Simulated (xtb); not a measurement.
# C8H11Sb (SbMe2Ph): GFN2-xTB

Aim: a geometry optimisation of C8H11Sb (SbMe2Ph). 

The calculation is run with xtb 6.7.1 later snapshot.

6 further runs of the same task are left out: 6 set aside as unsound or not needed.

## Step 1: The system as given

C8H11Sb: 20 atoms, total charge 0, spin state singlet. As SMILES, `[CH3][Sb]([CH3])[c]1ccccc1`. All atoms were displaced at random from a relaxed shape. The run starts from this shape.

Some bond lengths: Sb1–C2 2.251 Å, Sb1–C6 2.157 Å, Sb1–C10 2.069 Å, C10–C11 1.438 Å, C11–C12 1.362 Å, C12–C13 1.436 Å, C13–C14 1.299 Å, C10–C15 1.389 Å, C14–C15 1.344 Å, C2–H3 1.070 Å, C2–H4 1.260 Å, C2–H5 1.036 Å, C6–H7 0.957 Å, C6–H8 1.131 Å, C6–H9 1.039 Å, C11–H16 1.039 Å. Some angles: C2–Sb1–C6 93.7°, C2–Sb1–C10 90.6°, C6–Sb1–C10 93.8°, Sb1–C10–C11 116.5°, Sb1–C10–C15 128.2°, C11–C10–C15 114.2°, C10–C11–C12 123.0°, C11–C12–C13 116.8°, C12–C13–C14 118.3°, C13–C14–C15 124.9°.

## Step 2: A geometry optimisation at GFN2-xTB

.CHRG reads:

```
0
```

.UHF reads:

```
0
```

struc.xyz reads:

```xyz
20

Sb     0.61742     1.17236     1.56910
C      2.52740     1.10669     0.37945
H      3.19608     1.89514     0.65350
H      2.21097     1.40016    -0.80420
H      2.99595     0.19369     0.52172
C     -0.24859     2.73221     0.35751
H     -0.16571     2.56100    -0.58070
H      0.24744     3.72177     0.59059
H     -1.22761     2.78062     0.70130
C     -0.17660    -0.35247     0.41793
C     -0.97345    -1.33009     1.10852
C     -1.52716    -2.40895     0.48740
C     -1.51206    -2.40866    -0.94852
C     -0.79158    -1.51532    -1.55623
C     -0.24201    -0.43964    -0.96704
H     -0.86572    -1.36283     2.14138
H     -2.11669    -3.14211     1.06323
H     -2.03905    -3.39444    -1.39971
H     -0.79924    -1.53693    -2.67452
H      0.38013     0.33535    -1.42417
```

Started as:

```console
$ xtb struc.xyz -o tight --gfn2 > xtb.out
```

Standard output:

```text
* xtb version 6.7.1
[...]
          :  # basis functions                  53          :
[...]
          :  # electrons                        48          :
[...]
          :  Hamiltonian                  GFN2-xTB          :
[...]
          :  net charge                          0          :
          :  unpaired electrons                  0          :
[...]
   *** convergence criteria satisfied after 14 iterations ***
[...]
   *** GEOMETRY OPTIMIZATION CONVERGED AFTER 11 ITERATIONS ***
[...]
   *** convergence criteria satisfied after 3 iterations ***
[...]
         ::                     SUMMARY                     ::
         :::::::::::::::::::::::::::::::::::::::::::::::::::::
         :: total energy             -24.903442841189 Eh    ::
         :: gradient norm              0.000438135797 Eh/a0 ::
         :: HOMO-LUMO gap              3.801072848119 eV    ::
         ::.................................................::
         :: SCC energy               -25.320955348038 Eh    ::
         :: -> isotropic ES            0.013913369164 Eh    ::
         :: -> anisotropic ES          0.004909840924 Eh    ::
         :: -> anisotropic XC          0.015236705751 Eh    ::
         :: -> dispersion             -0.017900769108 Eh    ::
         :: repulsion energy           0.417512506849 Eh    ::
         :: add. restraining           0.000000000000 Eh    ::
         :: total charge               0.000000000000 e     ::
         :::::::::::::::::::::::::::::::::::::::::::::::::::::
[...]
        24        2.0000           -0.3627539              -9.8710 (HOMO)
        25                         -0.2230670              -6.0700 (LUMO)
[...]
     #   Z          covCN         q      C6AA      α(0)
     1  51          2.758     0.226   367.913    36.525
     2   6          3.664    -0.163    23.968     7.022
     3   1          0.926     0.026     2.639     2.540
     4   1          0.926     0.042     2.419     2.432
     5   1          0.926     0.028     2.608     2.525
     6   6          3.665    -0.163    23.970     7.022
     7   1          0.926     0.043     2.412     2.429
     8   1          0.926     0.029     2.603     2.523
     9   1          0.926     0.027     2.627     2.535
    10   6          2.882    -0.069    29.710     8.936
    11   6          2.974    -0.033    28.816     8.805
    12   6          2.919    -0.030    28.758     8.794
    13   6          2.921    -0.031    28.768     8.796
    14   6          2.920    -0.031    28.768     8.796
[...]
     #   Z sym  total        # sym  WBO       # sym  WBO       # sym  WBO
 ---------------------------------------------------------------------------
     1  51      3.040 --     2      0.983     6      0.983    10      0.910
     2   6      3.978 --     3      0.986     5      0.985     1      0.983
                             4      0.973
     3   1      0.999 --     2      0.986
     4   1      0.998 --     2      0.973
     5   1      0.999 --     2      0.985
     6   6      3.977 --     9      0.986     8      0.985     1      0.983
                             7      0.973
     7   1      0.998 --     6      0.973
     8   1      0.999 --     6      0.985
     9   1      0.999 --     6      0.986
    10   6      3.958 --    11      1.436    15      1.432     1      0.910
                            13      0.110
[...]
molecular dipole:
                 x           y           z       tot (Debye)
 q only:        0.112       0.175       0.335
   full:        0.080       0.140      -0.152       0.564
molecular quadrupole (traceless):
[...]
          | TOTAL ENERGY              -24.903442841189 Eh   |
          | GRADIENT NORM               0.000438135797 Eh/α |
          | HOMO-LUMO GAP               3.801072848119 eV   |
           -------------------------------------------------
[...]
```

Standard error:

```text
normal termination of xtb
```

Run time: 0.17 s. Hardware: 1 thread of Arm Neoverse V1, shared host.

Step by step:

| step | energy from the first frame kept (eV) |
| --- | --- |
| 0 | 0.0000 |
| 1 | -1.5562 |
| 2 | -1.8124 |
| 3 | -1.8445 |
| 4 | -1.8513 |
| 5 | -1.8529 |
| 6 | -1.8536 |
| 7 | -1.8542 |
| 8 | -1.8542 |
| 9 | -1.8543 |
| 10 | -1.8543 |

After the run. Some bond lengths: Sb1–C2 2.173 Å, Sb1–C6 2.172 Å, Sb1–C10 2.164 Å, C10–C11 1.385 Å, C11–C12 1.384 Å, C12–C13 1.384 Å, C13–C14 1.385 Å, C10–C15 1.384 Å, C14–C15 1.384 Å, C2–H3 1.085 Å, C2–H4 1.084 Å, C2–H5 1.084 Å, C6–H7 1.084 Å, C6–H8 1.084 Å, C6–H9 1.084 Å, C11–H16 1.083 Å. Some angles: C2–Sb1–C6 93.7°, C2–Sb1–C10 95.0°, C6–Sb1–C10 94.2°, Sb1–C10–C11 118.9°, Sb1–C10–C15 122.1°, C11–C10–C15 119.0°, C10–C11–C12 120.7°, C11–C12–C13 120.0°, C12–C13–C14 119.7°, C13–C14–C15 120.0°.

## Step 3: Outcome

At GFN2-xTB:

| quantity | value |
| --- | --- |
| total energy at the end | -24.90344 Eh |
| dipole moment | 0.56 D |
| HOMO energy | -9.87 eV |
| LUMO energy | -6.07 eV |
| HOMO–LUMO gap | 3.80 eV |
| dispersion energy | -47.00 kJ/mol |
| mean polarisability (D4 model) | 131.2 bohr³ |

**Reading.** At the final geometry: Some bond lengths: Sb1–C2 2.173 Å, Sb1–C6 2.172 Å, Sb1–C10 2.164 Å, C10–C11 1.385 Å, C11–C12 1.384 Å, C12–C13 1.384 Å, C13–C14 1.385 Å, C10–C15 1.384 Å, C14–C15 1.384 Å, C2–H3 1.085 Å, C2–H4 1.084 Å, C2–H5 1.084 Å, C6–H7 1.084 Å, C6–H8 1.084 Å, C6–H9 1.084 Å, C11–H16 1.083 Å. Some angles: C2–Sb1–C6 93.7°, C2–Sb1–C10 95.0°, C6–Sb1–C10 94.2°, Sb1–C10–C11 118.9°, Sb1–C10–C15 122.1°, C11–C10–C15 119.0°, C10–C11–C12 120.7°, C11–C12–C13 120.0°, C12–C13–C14 119.7°, C13–C14–C15 120.0°. The optimisation took 11 steps and changed the energy by -1.854 eV. Mulliken charges run from -0.16 on C6 to +0.23 on Sb1.
